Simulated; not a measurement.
# C2H7BS: vertical energies of changing the electron count in Python

What does it cost to change the electron count of C2H7BS? Aim: vertical energies of changing the electron count, for C2H7BS, run from a script.

Computed with an electronic-structure code, driven from Python. Level of theory: r2SCAN+D4/def2-SVPD.

### Step 1. Starting point

Bond lengths: B1–C2 1.543 Å, C2–C3 1.506 Å, C3–S4 1.858 Å, B1–H5 1.244 Å, B1–H6 1.181 Å, C2–H7 1.132 Å, C2–H8 1.075 Å, C3–H9 1.175 Å, C3–H10 1.111 Å, S4–H11 1.478 Å. Angles (14 of 16 angles, heavy atoms first): B1–C2–C3 110.0°, C2–C3–S4 111.1°, B1–C2–H7 108.4°, B1–C2–H8 110.8°, C3–C2–H7 109.5°, C3–C2–H8 109.8°, C2–B1–H5 118.7°, C2–B1–H6 126.1°, C2–C3–H9 110.6°, C2–C3–H10 113.4°, S4–C3–H9 105.2°, S4–C3–H10 110.7°, C3–S4–H11 88.4°, H7–C2–H8 108.3°.

c2h7bs.xyz, read by the script:

```xyz
11

B    -0.71190    1.52650    0.12410
C    -0.07670    0.28160   -0.53020
C     0.47970   -0.62990    0.53130
S     1.37990   -2.06740   -0.22610
H    -1.25850    2.37200   -0.60720
H    -0.77820    1.74660    1.28230
H     0.76020    0.62270   -1.21120
H    -0.79950   -0.24840   -1.12390
H     1.28350   -0.06830    1.17780
H    -0.28520   -0.98250    1.25580
H     0.07210   -2.60970   -0.65200
```

### Step 2. The script

Input file c2h7bs.py:

```python
# -*- coding: utf-8 -*-
import dft as az


def energy_of(molecule, charge=0, unpaired=0):
    calc = (
        molecule.calculation()
        .basis(gaussian="def2-SVPD")
        .functional("r2SCAN", dispersion="d4")
    )
    if charge:
        calc = calc.charge(charge)
    if unpaired:
        calc = calc.spin("collinear", total=unpaired)
    report = calc.run(threads=1, backend="cpu").report
    if report["published_state_doubts"]:
        print("  doubts:", report["published_state_doubts"])
    return report["free_energy_ev"]


def main():
    mol = az.Crystal.molecule_from_extxyz("c2h7bs.xyz")

    parent = energy_of(mol, 0, 0)
    cation = energy_of(mol, 1, 1)
    print(f"E(N)   = {parent:.5f} eV")
    print(f"E(N-1) = {cation:.5f} eV  (1 unpaired)")
    print(f"vertical ionisation energy {cation - parent:.3f} eV")
    anion = energy_of(mol, -1, 1)
    print(f"E(N+1) = {anion:.5f} eV  (1 unpaired)")
    print(f"vertical electron affinity {parent - anion:.3f} eV" + ("" if anion < parent else " (unbound in this basis)"))
    print(f"fundamental gap IP - EA = {cation + anion - 2 * parent:.3f} eV")


if __name__ == "__main__":
    main()
```

### Step 3. What the engine is handed

The engine receives this input (first run):

```yaml
crystal:
  periodic: [false, false, false]
  atoms:
    - { symbol: B, position_ang: [-0.7119, 1.5265, 0.1241] }
    - { symbol: C, position_ang: [-0.0767, 0.2816, -0.5302] }
    - { symbol: C, position_ang: [0.4797, -0.6299, 0.5313] }
    - { symbol: S, position_ang: [1.3799, -2.0674, -0.2261] }
    - { symbol: H, position_ang: [-1.2585, 2.372, -0.6072] }
    - { symbol: H, position_ang: [-0.7782, 1.7466, 1.2823] }
    - { symbol: H, position_ang: [0.7602, 0.6227, -1.2112] }
    - { symbol: H, position_ang: [-0.7995, -0.2484, -1.1239] }
    - { symbol: H, position_ang: [1.2835, -0.0683, 1.1778] }
    - { symbol: H, position_ang: [-0.2852, -0.9825, 1.2558] }
    - { symbol: H, position_ang: [0.0721, -2.6097, -0.652] }
basis:
  gaussian:
    orbitals: def2-SVPD
hamiltonian:
  xc: r2scan
  dispersion: d4
```

### Step 4. The run

Launch:

```console
> python c2h7bs.py
```

Standard output:

```text
E(N)   = -13690.83686 eV
E(N-1) = -13681.88370 eV  (1 unpaired)
vertical ionisation energy 8.953 eV
E(N+1) = -13690.77259 eV  (1 unpaired)
vertical electron affinity -0.064 eV (unbound in this basis)
fundamental gap IP - EA = 9.017 eV
```

Run time: 92 s. Hardware: 1 thread of Arm Neoverse V1, shared host; peak memory 0.47 GiB.

### Step 5. Inputs of later runs

The engine's inputs for the other runs:

Run 2, against run 1:

```diff
@@ -20,0 +21,4 @@
+magnetization:
+  spin_polarized: true
+  initial_magnetization: 1.0
+total_charge: 1.0
```

Run 3, against run 1:

```diff
@@ -20,0 +21,4 @@
+magnetization:
+  spin_polarized: true
+  initial_magnetization: 1.0
+total_charge: -1.0
```

### Step 6. The runs side by side

One row for each of the 3 runs:

| run | system | unpaired or total moment | energy (eV) | <S²> | SCF cycles | CPU time (s) |
| --- | --- | --- | --- | --- | --- | --- |
| 1 | C2H7BS | not set | -13690.8369 | 0.00 | 18 | 8.6 |
| 2 | C2H7BS, charge +1 | 1 | -13681.8837 | 0.76 | 32 | 20 |
| 3 | C2H7BS, charge -1 | 1 | -13690.7726 | 0.76 | 54 | 63 |

Totals carry meaning only in balanced differences at one level of theory.

### Step 7. Outcome

| quantity | value |
| --- | --- |
| vertical ionisation energy | 8.953 eV |
| vertical electron affinity | -0.064 eV |
| runs compared | 3 |

In words: The ionisation energy is a difference of two total energies at the neutral geometry. The added electron isn't bound in this basis, so the negative affinity reflects the basis as much as the molecule. At this unrelaxed geometry removing an electron costs 8.95 eV and an added one is unbound in this basis (by 0.06 eV). The geometry is a force-field or estimated start, not a minimum of this method, and the basis set is short of its limit. All parts are taken at fixed geometry, without zero-point energy. At an unrelaxed start these energies can be a whole eV from those at the minimum, and a small affinity can change sign. A negative electron affinity means that the anion is unbound here; its size hangs on the basis and tends to about zero as the basis grows, and so does its part in any gap built on it.
